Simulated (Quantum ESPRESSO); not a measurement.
# MoSe (P3m1) in Quantum ESPRESSO: notebook

Runs on MoSe. Level: LDA. Tasks: phonons.

Everything below comes from runs of Quantum ESPRESSO 7.5. Logs are shortened: lines on timing, memory, paths and dates and some standing lists are left out, and cuts for length are marked.

## 1. Starting point

It takes space group P3m1 (No. 156, trigonal). The conventional cell has a = 3.471 Å, b = 3.471 Å, c = 4.373 Å, α = 90.00°, β = 90.00°, γ = 120.00°. Mo (site symmetry 3m) has 3 Se at 2.04 Å as nearest neighbours. Se (site symmetry 3m) has 3 Mo at 2.04 Å as nearest neighbours.

The cell was built by a generator and needn't be a form met in nature.

## 2. Phonons, LDA

File pw.in:

```
&CONTROL
  calculation = 'scf'
  prefix = 'pwscf'
  outdir = './tmp'
  pseudo_dir = './pseudo'
  tprnfor = .true.
  tstress = .true.
  disk_io = 'low'
/
&SYSTEM
  ibrav = 0
  celldm(1) = 8
  nat = 2
  ntyp = 2
  ecutwfc = 86
  nbnd = 22
  occupations = 'smearing'
  smearing = 'fd'
  degauss = 0.00367493
/
&ELECTRONS
  conv_thr = 4d-10
  electron_maxstep = 120
  mixing_beta = 0.5
/
ATOMIC_SPECIES
Mo    95.9500 Mo.upf
Se    78.9710 Se.upf
CELL_PARAMETERS alat
  0.8198266380551   0.0000000000000   0.0000000000000
 -0.4099133202086   0.7099906959502   0.0000000000000
  0.0000000000000   0.0000000000000   1.0329231989550
ATOMIC_POSITIONS crystal
Mo     0.6666666700    0.3333333300    0.0254445500
Se     0.3333333300    0.6666666700    0.1184304700
K_POINTS automatic
4 4 2 0 0 1
```

File scf2.in:

```
&CONTROL
  calculation = 'scf'
  prefix = 'pwscf'
  outdir = './tmp'
  pseudo_dir = './pseudo'
  tprnfor = .true.
  tstress = .true.
  disk_io = 'low'
/
&SYSTEM
  ibrav = 0
  celldm(1) = 8
  nat = 2
  ntyp = 2
  ecutwfc = 86
  nbnd = 22
  occupations = 'smearing'
  smearing = 'fd'
  degauss = 0.00367493
/
&ELECTRONS
  conv_thr = 1d-13
  electron_maxstep = 120
  mixing_beta = 0.5
  startingpot = 'file'
  startingwfc = 'file'
/
ATOMIC_SPECIES
Mo    95.9500 Mo.upf
Se    78.9710 Se.upf
CELL_PARAMETERS alat
  0.8198266380551   0.0000000000000   0.0000000000000
 -0.4099133202086   0.7099906959502   0.0000000000000
  0.0000000000000   0.0000000000000   1.0329231989550
ATOMIC_POSITIONS crystal
Mo     0.6666666700    0.3333333300    0.0254445500
Se     0.3333333300    0.6666666700    0.1184304700
K_POINTS automatic
4 4 2 0 0 1
```

File ph.in:

```
phonons of MoSe
&INPUTPH
  prefix = 'pwscf'
  outdir = './tmp'
  tr2_ph = 1d-18
  fildyn = 'dyn'
  niter_ph = 90
  alpha_mix(1) = 0.4
/
0.0000000000 0.0000000000 0.0000000000
```

File dynmat.in:

```
&INPUT
  fildyn = 'dyn'
  asr = 'crystal'
  filout = 'dynmat.disp'
  fileig = 'dynmat.eig'
/
```

Potentials or basis: PseudoDojo 0.4.1 SR LDA standard.

Run with:

```
$ OMP_NUM_THREADS=1 pw.x -in pw.in > pw.out
$ OMP_NUM_THREADS=1 pw.x -in scf2.in > scf2.out
$ OMP_NUM_THREADS=1 ph.x -in ph.in > ph.out
$ OMP_NUM_THREADS=1 dynmat.x -in dynmat.in > dynmat.out
```

pw.out:

```text
This program is part of the open-source Quantum ESPRESSO suite
     for quantum simulation of materials; please cite
[... 9 lines left out ...]
     --------------------
     sticks:   dense  smooth     PW     G-vecs:    dense   smooth      PW
     Sum        1027    1027    295                33199    33199    4987

     Using Slab Decomposition

     bravais-lattice index     =            0
     lattice parameter (alat)  =       8.0000  a.u.
     unit-cell volume          =     307.8312 (a.u.)^3
     number of atoms/cell      =            2
     number of atomic types    =            2
     number of electrons       =        30.00
     number of Kohn-Sham states=           22
     kinetic-energy cutoff     =      86.0000  Ry
     charge density cutoff     =     344.0000  Ry
     scf convergence threshold =      4.0E-10
     mixing beta               =       0.5000
     number of iterations used =            8  plain     mixing
     Exchange-correlation= SLA  PW   NOGX NOGC
                           (   1   4   0   0   0   0   0)

     celldm(1)=   8.000000  celldm(2)=   0.000000  celldm(3)=   0.000000
     celldm(4)=   0.000000  celldm(5)=   0.000000  celldm(6)=   0.000000

     crystal axes: (cart. coord. in units of alat)
               a(1) = (   0.819827   0.000000   0.000000 )
               a(2) = (  -0.409913   0.709991   0.000000 )
               a(3) = (   0.000000   0.000000   1.032923 )

     reciprocal axes: (cart. coord. in units 2 pi/alat)
               b(1) = (  1.219770  0.704235 -0.000000 )
               b(2) = (  0.000000  1.408469  0.000000 )
               b(3) = (  0.000000 -0.000000  0.968126 )

     PseudoPot. # 1 for Mo read from file:
     Mo.upf
     Pseudo is Norm-conserving + core correction, Zval = 14.0
     Generated using ONCVPSP code by D. R. Hamann
     Using radial grid of 1602 points,  6 beta functions with:
                l(1) =   0
                l(2) =   0
                l(3) =   1
                l(4) =   1
                l(5) =   2
                l(6) =   2

     PseudoPot. # 2 for Se read from file:
     Se.upf
     Pseudo is Norm-conserving + core correction, Zval = 16.0
     Generated using ONCVPSP code by D. R. Hamann
     Using radial grid of 1198 points,  6 beta functions with:
                l(1) =   0
                l(2) =   0
                l(3) =   1
                l(4) =   1
                l(5) =   2
                l(6) =   2

     atomic species   valence    mass     pseudopotential
     Mo               14.00    95.95000     Mo( 1.00)
     Se               16.00    78.97100     Se( 1.00)

      6 Sym. Ops. (no inversion) found

   Cartesian axes

     site n.     atom                  positions (alat units)
         1        Mo     tau(   1) = (   0.4099133   0.2366636   0.0262823  )
         2        Se     tau(   2) = (  -0.0000000   0.4733271   0.1223296  )

     number of k points=     5  Fermi-Dirac smearing, width (Ry)=  0.0037
                       cart. coord. in units 2pi/alat
        k(    1) = (   0.0000000   0.0000000   0.2420315), wk =   0.1250000
        k(    2) = (   0.0000000   0.3521173   0.2420315), wk =   0.3750000
        k(    3) = (   0.0000000  -0.7042346   0.2420315), wk =   0.3750000
        k(    4) = (   0.3049425   0.5281759   0.2420315), wk =   0.7500000
        k(    5) = (   0.0000000  -0.3521173   0.2420315), wk =   0.3750000

     Dense  grid:    33199 G-vectors     FFT dimensions: (  40,  40,  50)

     Initial potential from superposition of free atoms

     starting charge      29.9988, renormalised to      30.0000
     Starting wfcs are   19 randomized atomic wfcs +    3 random wfcs

     Self-consistent Calculation

     iteration #  1     ecut=    86.00 Ry     beta= 0.50
     Davidson diagonalization with overlap
     ethr =  1.00E-02,  avg # of iterations =  6.2

     Threshold (ethr) on eigenvalues was too large:
     Diagonalizing with lowered threshold

     Davidson diagonalization with overlap
     ethr =  4.16E-04,  avg # of iterations =  2.0

     total energy              =    -382.61375887 Ry
     estimated scf accuracy    <       0.13230018 Ry

     iteration #  2     ecut=    86.00 Ry     beta= 0.50
     Davidson diagonalization with overlap
     ethr =  4.41E-04,  avg # of iterations =  2.6

     total energy              =    -382.63812662 Ry
     estimated scf accuracy    <       0.02428089 Ry

     iteration #  3     ecut=    86.00 Ry     beta= 0.50
     Davidson diagonalization with overlap
     ethr =  8.09E-05,  avg # of iterations =  3.8

     total energy              =    -382.64110996 Ry
     estimated scf accuracy    <       0.00556524 Ry

     iteration #  4     ecut=    86.00 Ry     beta= 0.50
     Davidson diagonalization with overlap
     ethr =  1.86E-05,  avg # of iterations =  3.2

     total energy              =    -382.64209905 Ry
     estimated scf accuracy    <       0.00122077 Ry

     iteration #  5     ecut=    86.00 Ry     beta= 0.50
     Davidson diagonalization with overlap
     ethr =  4.07E-06,  avg # of iterations =  2.4

     total energy              =    -382.64222837 Ry
     estimated scf accuracy    <       0.00002113 Ry

     iteration #  6     ecut=    86.00 Ry     beta= 0.50
     Davidson diagonalization with overlap
     ethr =  7.04E-08,  avg # of iterations =  2.6

     total energy              =    -382.64223293 Ry
     estimated scf accuracy    <       0.00000266 Ry

     iteration #  7     ecut=    86.00 Ry     beta= 0.50
     Davidson diagonalization with overlap
     ethr =  8.88E-09,  avg # of iterations =  2.0

     total energy              =    -382.64223326 Ry
     estimated scf accuracy    <       0.00000016 Ry

     iteration #  8     ecut=    86.00 Ry     beta= 0.50
     Davidson diagonalization with overlap
     ethr =  5.37E-10,  avg # of iterations =  2.0

     total energy              =    -382.64223329 Ry
     estimated scf accuracy    <       0.00000001 Ry

     iteration #  9     ecut=    86.00 Ry     beta= 0.50
     Davidson diagonalization with overlap
     ethr =  3.76E-11,  avg # of iterations =  2.8

     total energy              =    -382.64223329 Ry
     estimated scf accuracy    <          1.2E-09 Ry

     iteration # 10     ecut=    86.00 Ry     beta= 0.50
     Davidson diagonalization with overlap
     ethr =  4.09E-12,  avg # of iterations =  2.0

     End of self-consistent calculation

          k = 0.0000 0.0000 0.2420 (  4140 PWs)   bands (ev):

   -48.9443 -37.8786 -37.8786 -37.7573 -37.7441 -37.7441 -23.5015 -23.5015
   -22.9849  -4.1588   4.8534   4.8534   6.1737  10.9387  11.1493  11.1493
    15.8397  18.0523  19.3996  19.3996  22.0875  23.0157

          k = 0.0000 0.3521 0.2420 (  4141 PWs)   bands (ev):

   -48.9361 -37.8721 -37.8553 -37.7637 -37.7444 -37.7443 -23.7049 -23.5549
   -22.9660  -3.4520   4.5929   5.9182   6.2891  10.3061  10.8791  12.4968
    15.2983  16.7640  16.9236  19.0595  19.8245  22.5925

          k = 0.0000-0.7042 0.2420 (  4148 PWs)   bands (ev):

   -48.9278 -37.8655 -37.8257 -37.7757 -37.7452 -37.7446 -23.9008 -23.6077
   -22.9483  -2.7885   4.7948   6.8510   7.3916  10.5654  10.9198  11.0397
    13.5414  13.6005  16.3148  19.0011  21.9170  22.7535

          k = 0.3049 0.5282 0.2420 (  4149 PWs)   bands (ev):

   -48.9278 -37.8648 -37.8275 -37.7742 -37.7455 -37.7445 -23.8491 -23.6622
   -22.9481  -2.7498   5.3877   6.0147   7.3163  10.1836  10.7307  11.0395
    13.7102  14.9164  16.6364  18.9580  20.7151  22.7889

          k = 0.0000-0.3521 0.2420 (  4141 PWs)   bands (ev):

   -48.9361 -37.8721 -37.8553 -37.7637 -37.7444 -37.7443 -23.7049 -23.5549
   -22.9660  -3.4530   4.6490   5.9103   6.1986  10.4832  10.9010  12.2774
    15.3214  16.6376  16.7963  18.8629  21.0950  22.8899

     the Fermi energy is    10.9916 ev

!    total energy              =    -382.64223330 Ry
     estimated scf accuracy    <          8.8E-11 Ry
     smearing contrib. (-TS)   =      -0.00462185 Ry
     internal energy E=F+TS    =    -382.63761145 Ry

     The total energy is F=E-TS. E is the sum of the following terms:
     one-electron contribution =    -259.83282166 Ry
     hartree contribution      =     137.95191106 Ry
     xc contribution           =     -68.90229081 Ry
     ewald contribution        =    -191.85441004 Ry

     convergence has been achieved in  10 iterations

     Forces acting on atoms (cartesian axes, Ry/au):

     atom    1 type  1   force =     0.00000000    0.00000000   -0.20637798
     atom    2 type  2   force =     0.00000000   -0.00000000    0.20637798

     Total force =     0.291863     Total SCF correction =     0.000023

     Computing stress (Cartesian axis) and pressure

          total   stress  (Ry/bohr**3)                   (kbar)     P=      652.11
   0.00657494   0.00000000   0.00000000          967.21        0.00        0.00
   0.00000000   0.00657494   0.00000000            0.00      967.21        0.00
   0.00000000  -0.00000000   0.00014899            0.00       -0.00       21.92

=------------------------------------------------------------------------------=
   JOB DONE.
=------------------------------------------------------------------------------=
```

ph.out:

```text
This program is part of the open-source Quantum ESPRESSO suite
     for quantum simulation of materials; please cite
         "P. Giannozzi et al., J. Phys.:Condens. Matter 21 395502 (2009);
         "P. Giannozzi et al., J. Phys.:Condens. Matter 29 465901 (2017);
         "P. Giannozzi et al., J. Chem. Phys. 152 154105 (2020);
     in publications or presentations arising from this work. More details at

[... 250 lines left out ...]
     freq (   5-   6) =        570.2  [cm-1]   --> E    L_3        I+R

     INITIALIZATION:

     DYNAMICAL MATRIX:

      Additional routines

=------------------------------------------------------------------------------=
   JOB DONE.
=------------------------------------------------------------------------------=
```

Wall time 2.3 min (1 thread of Arm Neoverse V2, shared host); peak memory 0.07 GiB.

What came out:

| Item | Value |
| --- | --- |
| Free energy | -5206.1128 eV |
| Pressure | 65.2 GPa |
| Largest force | 5.306 eV/Å |
| Band gap on the k mesh | none (metal or under the smearing width) |
| Highest phonon frequency at Γ | 570 cm⁻¹ |
| Most unstable mode | 356i cm⁻¹ |

Forces in eV/Å, atoms in the order of the input:
```
Mo   0.000  0.000 -5.306
Se   0.000  0.000  5.306
```

Phonon frequencies in cm⁻¹ (negative: imaginary):
```
              q point           frequencies
(0.000, 0.000, 0.000)  -356 -2 -2 0 570 570
```

Optical modes at Γ, degenerate ones joined:
```
cm⁻¹  components  symmetry     active in
356i           1        A1  IR and Raman
 570           2         E  IR and Raman
```

Caveat: the k mesh is coarse (spacing up to 0.72 Å⁻¹), so the values aren't converged; the atoms weren't relaxed first, which shifts the frequencies; the mesh is thin for the phonons of a metal; some modes are imaginary; the cell is more than 3 GPa from zero pressure, which shifts response properties; the pressure on the cell as given is tens of GPa; forces of over 1 eV/Å show positions far from the minimum, so gaps and moduli don't describe the material at rest.

[end of part 1 of 3]
